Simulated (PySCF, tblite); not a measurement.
# C₄H₄F₂NOSe radical: geometry, infrared bands and EPR parameters

Wanted: the infrared bands and EPR parameters of C₄H₄F₂NOSe radical (`[CH2][Se@@](=O)[C@H](C#N)C(F)F`), by calculation.

The runs use tblite 0.8.0 and PySCF 2.14.0, with density-fitted response routines of our own; the level of theory stands in each step. All values are computed, except where a source is named. Atoms count from 0, in the outputs and in this text.

## 1. Starting geometry

13 atoms, charge 0, multiplicity 2; geometry from: force field or distance geometry start.

Bonds of the start (Å): C0–Se1 1.94, Se1–O2 1.65, Se1–C3 1.91, C3–C4 1.46, C4–N5 1.16, C3–C6 1.52, C6–F7 1.37, C6–F8 1.38, C0–H9 1.10, C0–H10 1.10, C3–H11 1.12, C6–H12 1.11.

## 2. Relaxing the molecule with GFN2-xTB

What the job is given:

```
{"job": {"kind": "relax", "xc": "GFN2-xTB", "basis": "xTB"}, "charge": 0, "multiplicity": 2}
C      2.309000    -0.540900     0.303900
Se     0.996000    -0.130600    -1.057900
O      0.754800    -1.537400    -1.888000
C     -0.685800     0.494300    -0.393300
C     -0.586600     1.772800     0.305400
N     -0.517600     2.792800     0.853100
C     -1.435300    -0.537500     0.436000
F     -1.661800    -1.634800    -0.360800
F     -2.650800    -0.045000     0.855200
H      3.278700    -0.624700    -0.202100
H      2.397300     0.226000     1.092600
H     -1.336800     0.629600    -1.297400
H     -0.865600    -0.864200     1.335700
```

Started as:

```
OMP_NUM_THREADS=1 python probes_run.py task.json out
```

One launch serves the whole session: the jobs run in the order shown.

Output:

```text
step      E/eV     max force
  0    -817.46627    3.182
  1    -817.62069    6.202
  2    -817.67774    3.329
  3    -817.80492    0.853
  4    -817.82326    0.415
  5    -817.85475    1.074
  6    -817.88255    1.028
  7    -817.90419    0.489
  8    -817.92048    0.338
  9    -817.93818    0.627
 10    -817.95459    0.655
 11    -817.96940    0.420
 12    -817.98429    0.316
 13    -818.00255    0.614
 14    -818.02905    0.929
 15    -818.06417    0.886
 16    -818.08738    0.627
 17    -818.05732    2.069
 18    -818.10852    0.421
 19    -818.11556    0.312
 20    -818.13593    0.284
 21    -818.14003    0.141
 22    -818.14473    0.121
 23    -818.14671    0.123
 24    -818.14962    0.166
 25    -818.15369    0.239
 26    -818.15765    0.205
 27    -818.16117    0.181
 28    -818.16435    0.177
 29    -818.16738    0.186
 30    -818.16975    0.134
 31    -818.17116    0.087
 32    -818.17215    0.067
 33    -818.17314    0.112
 34    -818.17426    0.117
 35    -818.17542    0.087
 36    -818.17648    0.083
 37    -818.17731    0.071
 38    -818.17790    0.073
 39    -818.17833    0.049
 40    -818.17872    0.055
 41    -818.17916    0.049
 42    -818.17960    0.058
 43    -818.17992    0.054
 44    -818.18013    0.055
 45    -818.18032    0.045
 46    -818.18054    0.044
 47    -818.18075    0.041
 48    -818.18089    0.029
 49    -818.18098    0.028
 50    -818.18108    0.041
 51    -818.18124    0.051
 52    -818.18146    0.051
 53    -818.18171    0.041
 54    -818.18192    0.041
 55    -818.18211    0.040
 56    -818.18233    0.056
 57    -818.18259    0.053
 58    -818.18281    0.035
 59    -818.18296    0.039
 60    -818.18313    0.040
 61    -818.18340    0.049
 62    -818.18381    0.060
 63    -818.18431    0.052
 64    -818.18473    0.049
 65    -818.18505    0.046
 66    -818.18531    0.047
 67    -818.18550    0.043
 68    -818.18561    0.024
 69    -818.18568    0.036
 70    -818.18574    0.024
 71    -818.18585    0.021
 72    -818.18594    0.022
 73    -818.18599    0.018
 74    -818.18603    0.018
 75    -818.18608    0.016
 76    -818.18613    0.019
 77    -818.18617    0.015
 78    -818.18620    0.015
 79    -818.18624    0.016
 80    -818.18630    0.022
 81    -818.18641    0.033
 82    -818.18654    0.032
 83    -818.18664    0.033
 84    -818.18672    0.030
 85    -818.18686    0.027
 86    -818.18706    0.041
 87    -818.18727    0.047
 88    -818.18745    0.066
 89    -818.18764    0.043
 90    -818.18783    0.036
 91    -818.18810    0.054
 92    -818.18864    0.070
 93    -818.18914    0.056
 94    -818.18942    0.045
 95    -818.18957    0.045
 96    -818.18971    0.044
 97    -818.18995    0.046
 98    -818.19079    0.068
 99    -818.19168    0.081
100    -818.19275    0.088
101    -818.19350    0.119
102    -818.19180    0.265
103    -818.19423    0.043
104    -818.19435    0.034
105    -818.19448    0.035
106    -818.19455    0.023
107    -818.19462    0.024
108    -818.19468    0.016
109    -818.19472    0.019
110    -818.19476    0.021
111    -818.19482    0.024
112    -818.19490    0.020
113    -818.19500    0.023
114    -818.19508    0.022
115    -818.19516    0.025
116    -818.19524    0.021
117    -818.19533    0.023
118    -818.19541    0.023
119    -818.19555    0.033
120    -818.19574    0.046
121    -818.19600    0.050
122    -818.19623    0.036
123    -818.19635    0.015
124    -818.19638    0.012
125    -818.19639    0.014
126    -818.19639    0.012
127    -818.19640    0.009
```

Along the way: (not every step is listed)

```
step  energy from step 0 (eV)  largest force (eV/Å)
   0                   0.0000                3.1821
   1                  -0.1544                6.2022
   2                  -0.2115                3.3293
   3                  -0.3387                0.8532
   4                  -0.3570                0.4149
   5                  -0.3885                1.0736
   6                  -0.4163                1.0282
   7                  -0.4379                0.4891
   8                  -0.4542                0.3380
  19                  -0.6493                0.3122
  30                  -0.7035                0.1343
  41                  -0.7129                0.0488
  52                  -0.7152                0.0505
  63                  -0.7180                0.0519
  74                  -0.7198                0.0185
  85                  -0.7206                0.0266
  96                  -0.7234                0.0444
 107                  -0.7283                0.0241
 118                  -0.7291                0.0234
 122                  -0.7300                0.0356
 123                  -0.7301                0.0152
 124                  -0.7301                0.0122
 125                  -0.7301                0.0136
 126                  -0.7301                0.0117
 127                  -0.7301                0.0088
```

Distances of close pairs at the start and the end, largest changes first:

```
  bond  before (Å)  after (Å)  change (Å)
Se1–C3       1.913      2.093      +0.179
C0–Se1       1.936      1.839      -0.097
Se1–O2       1.651      1.586      -0.065
 C3–C4       1.460      1.424      -0.036
 C6–F7       1.375      1.343      -0.032
C3–H11       1.122      1.095      -0.027
C0–H10       1.104      1.076      -0.027
 C6–F8       1.377      1.354      -0.023
```

The final coordinates are the input of the step that follows.

## 3. Harmonic vibrations with GFN2-xTB

What the job is given:

```
{"job": {"kind": "ir", "xc": "GFN2-xTB", "basis": "xTB"}, "charge": 0, "multiplicity": 2}
C      2.054649    -0.100102     0.309524
Se     1.067323    -0.137427    -1.241435
O      0.838078    -1.668304    -1.588690
C     -0.755192     0.532987    -0.461259
C     -0.483236     1.668059     0.355161
N     -0.233614     2.578737     1.000524
C     -1.347860    -0.648904     0.300709
F     -1.988945    -1.465105    -0.551114
F     -2.274068    -0.227295     1.193680
H      2.695062    -0.953577     0.477172
H      2.396858     0.859310     0.657273
H     -1.386918     0.793906    -1.316547
H     -0.586524    -1.231800     0.847274
```

Output:

```text
mode    cm-1     km/mol
  1      30.6      6.35
  2      42.9      1.06
  3     104.3     10.03
  4     110.7      0.37
  5     138.4      6.88
  6     183.3      3.55
  7     226.3      9.54
  8     258.1     21.65
  9     284.5      8.82
 10     344.4     20.19
 11     373.4      0.09
 12     418.1     19.09
 13     493.8      2.53
 14     535.8      4.41
 15     599.1    101.56
 16     627.9     16.17
 17     663.3     11.28
 18     794.2     14.19
 19     868.8    164.12
 20     942.9      7.05
 21     987.8     14.08
 22    1039.5    174.28
 23    1076.5     23.04
 24    1082.0    131.83
 25    1191.4     16.51
 26    1251.8     18.71
 27    1278.3     65.89
 28    1294.8      2.32
 29    2377.9    170.85
 30    2864.8     16.83
 31    2934.2      1.51
 32    3053.7      4.95
 33    3125.5      0.34
```

The strongest bands and the atoms that carry them (share of the mass-weighted mode):

```
cm⁻¹  km/mol                                 atoms
 258    21.6            O2 34 %, Se1 14 %, C0 11 %
 599   101.6            H10 35 %, H9 29 %, C0 25 %
 869   164.1                     O2 83 %, Se1 15 %
1040   174.3                      C6 56 %, F8 18 %
1076    23.0            H11 33 %, C3 29 %, C6 25 %
1082   131.8                      C6 48 %, F7 22 %
1278    65.9  H12 51 %, C6 19 %, H11 16 %, C3 12 %
2378   170.8                      C4 60 %, N5 40 %
```

## 4. EPR parameters: B3LYP/def2-TZVP-core+pcH-1

Same as in step 3 but for these lines:

```diff
@@ -1,2 +1,2 @@
-{"job": {"kind": "ir", "xc": "GFN2-xTB", "basis": "xTB"}, "charge": 0, "multiplicity": 2}
+{"job": {"kind": "epr", "basis": "pcH-1"}, "charge": 0, "multiplicity": 2}
 C      2.054649    -0.100102     0.309524
```

Method: UKS B3LYP, def2-TZVP-core on Se, pcH-1 on C F H N O, non-relativistic, mean-field spin-orbit, GIAO.

Output:

```text
UKS, coarse grid
  cycle   1  E = -2885.59083514  |g| = 1.76e+00
  cycle   2  E = -2881.70165485  |g| = 2.95e+00
  cycle   3  E = -2885.22047927  |g| = 1.33e+00
  cycle   4  E = -2885.94103679  |g| = 2.87e-01
  cycle   5  E = -2885.95359216  |g| = 2.07e-01
  cycle   6  E = -2885.97095628  |g| = 4.90e-02
  cycle   7  E = -2885.97175780  |g| = 2.70e-02
  cycle   8  E = -2885.97202032  |g| = 1.25e-02
  cycle   9  E = -2885.97209022  |g| = 3.13e-03
  cycle  10  E = -2885.97210243  |g| = 1.47e-03
  cycle  11  E = -2885.97210007  |g| = 6.93e-04
UKS, final grid
  cycle   1  E = -2885.97208255  |g| = 5.40e-04
  cycle   2  E = -2885.97208243  |g| = 8.67e-04
  cycle   3  E = -2885.97208270  |g| = 1.88e-04
  cycle   4  E = -2885.97208271  |g| = 7.06e-05
  cycle   5  E = -2885.97208272  |g| = 4.84e-05
  cycle   6  E = -2885.97208272  |g| = 1.04e-05
E = -2885.97208272 Eh   <S^2> = 0.7586 (exact 0.7500)
g shifts (ppm)      1          2          3
  rmc          -155       -155       -155
  gc             17         42         11
  oz_so       -6780       -543       6268
  total       -6917       -654       6126
hyperfine (MHz)  atom isotope    a_iso     a_fc   dipolar eigenvalues
    0   13C     115.20     115.18    -71.39    -70.85    142.23
    1  77Se     247.60     248.57    -65.66    -16.36     82.02
    2   17O       0.66       0.60    -14.43      2.54     11.88
    3   13C      70.57      70.58    -11.57    -10.79     22.36
    4   13C      -6.47      -6.47     -1.81      0.44      1.36
    5   14N       0.71       0.68     -0.97     -0.56      1.53
    6   13C      -3.81      -3.82     -1.41     -0.17      1.58
    7   19F      -0.28      -0.23     -4.98     -3.07      8.05
    8   19F      18.61      18.21    -13.70    -11.34     25.04
    9    1H     -52.85     -52.94    -33.35     -2.08     35.43
   10    1H     -45.66     -45.68    -33.09     -2.42     35.51
   11    1H      -7.10      -7.10     -5.75     -1.77      7.52
   12    1H      -1.18      -1.19     -4.18     -1.69      5.87
```

Wall time 4.1 min (1 thread of Arm Neoverse V1, shared host); peak memory 1.5 GiB.

Principal g values 1.99540, 2.00166, 2.00845; g(iso) = 2.00184, against 2.00232 for a free electron.

Mean a(iso) over the nuclei that a row names, and the largest dipolar term of the row (other rows stand at the frozen geometry):

```
 nuclei  isotope  a(iso) (MHz)  a(iso) (G, at g = 2.0023)  largest dipolar term (MHz)
    Se1     77Se         247.6                       88.3                        82.0
     C0      13C         115.2                       41.1                       142.2
     C3      13C          70.6                       25.2                        22.4
H9, H10       1H         -49.3                      -17.6                        35.5
     F8      19F          18.6                        6.6                        25.0
    H11       1H          -7.1                       -2.5                         7.5
     C4      13C          -6.5                       -2.3                        -1.8
     C6      13C          -3.8                       -1.4                         1.6
    H12       1H          -1.2                       -0.4                         5.9
     N5      14N           0.7                        0.3                         1.5
     O2      17O           0.7                        0.2                       -14.4
     F7      19F          -0.3                       -0.1                         8.1
```

Mulliken spin populations:

C0 0.93; Se1 0.01; O2 0.01; C3 0.11; C4 -0.01; N5 0.02; C6 0.00; F7 0.00; F8 0.00; H9 -0.04; H10 -0.03; H11 0.00; H12 0.00

In first order the couplings over 0.8 MHz of 1H, 19F give 24 distinct lines over 44.7 G, if the averaged nuclei exchange fast; the same motion can average rows kept apart here too.

The fields below are evaluated on a grid from the run's orbitals.

ELF in a plane through or near 4 of the atoms.

Ten even steps from ' ' (0.00) to '@' (1.00):
```
                                                        
                                                        
                      ..==**##**==..                    
                    ..++%%@@@@@@%%==..                  
                    ::**%%@@%%%%##++::..                
                    ..++**##--****==::..                
          --##@@++    ..==##%%%%##++::                  
        ..%%@@@@@@%%..  ::********--                    
        ..##@@@@@@@@++..  ..====--    ..--::..          
        ..--++**....##++..  ::++##++::--++==::          
        --##%%%%----%%**::  ::****------....            
        ++@@@@@@**==--....  ..==--::**++::              
        ::**##++      ....      ..**++**%%++::          
                    --++++::    ::##%%%%##==..          
                  ..==++++--      --++==::              
                    ::::::..        ....                
                                                        
                                                        
                                                        
                                                        
```
The map spans 10.6 Å across and 10.7 Å up, centred on the molecule. Atoms in the plane (x, y in Å): C0 (-2.1, 0.0), C6 (1.3, -0.5), F7 (2.0, -1.6), H10 (-2.4, 1.1).

log10 of the density (e/Å³) in the same plane.

Ten even steps from ' ' (-4.0) to '@' (1.0):
```
                                                        
                      ..::::::::::..                    
                    ::--====++++==--::..                
                  ::--++++**##****++--::..              
              ....::==++**%%%%%%##**==--::              
          ..::::::--==++**%%%%%%##**++==::..            
      ..::--==++++====++**##%%%%##**++==--..            
      ::--++**####**++++++**######**++++==--::..        
    ..--==++##%%%%##**++++****####********++==::        
  ..::--==**##%%@@%%##****++**############**++--..      
  ..::--++**##%%@@%%##********##%%@@%%##**++==--..      
    ..--==**########******++**####%%%%%%##++==::        
    ..::--==++++++++++++++++++****%%@@@@%%**++--        
      ..::------==++++****++++++**##%%%%##**==::        
          ....::--==++++++++======++****++==--..        
              ..----========--::--======--::..          
                ....::::::::..      ..                  
                                                        
                                                        
                                                        
```
The map spans 10.6 Å across and 10.7 Å up, centred on the molecule. Atoms in the plane (x, y in Å): C0 (-2.1, 0.0), C6 (1.3, -0.5), F7 (2.0, -1.6), H10 (-2.4, 1.1).

On the surface of density 0.002 e/bohr³ the electrostatic potential runs from -1.52 V near O2 to 1.86 V near H11.

The spin density lies nearest to C0 57 %; Se1 10 %; C3 8 %; H9, H10 about 8 % each.

## 5. Outcome

| quantity | value |
| --- | --- |
| strongest single infrared mode (GFN2-xTB) | 1040 cm⁻¹, 174 km/mol |
| zero-point energy (GFN2-xTB) | 45.2 kcal/mol |
| g(iso) (B3LYP) | 2.00184 |
| ⟨S²⟩ | 0.759 (exact 0.75) |
| largest a(iso) (averaged by class) | 77Se on Se1, 247.6 MHz |
| potential on the surface of density 0.002 e/bohr³, 1st and 99th percentile | -1.52 V and 1.86 V |

Over 127 steps the energy fell by 0.730 eV; of the close pairs, Se1–C3 changed most, 1.913 to 2.093 Å. No mode is imaginary among the 33: a minimum at this level. The strongest single mode, at 1040 cm⁻¹, moves mainly C6. GFN2-xTB is a fitted tight-binding method: band positions and strengths are rough. Its intensities can rank the bands wrongly. C0 carries the largest spin population, 0.93 e. The isotropic g lies 0.5 ppt below the free-electron value. The hyperfine terms hold no scalar relativity, which the heavier nuclei need. These values are for one conformer; the search (at its own cheap level) found 2 more, at 0.60, 0.61 kcal/mol, and measured spectra average over such forms.
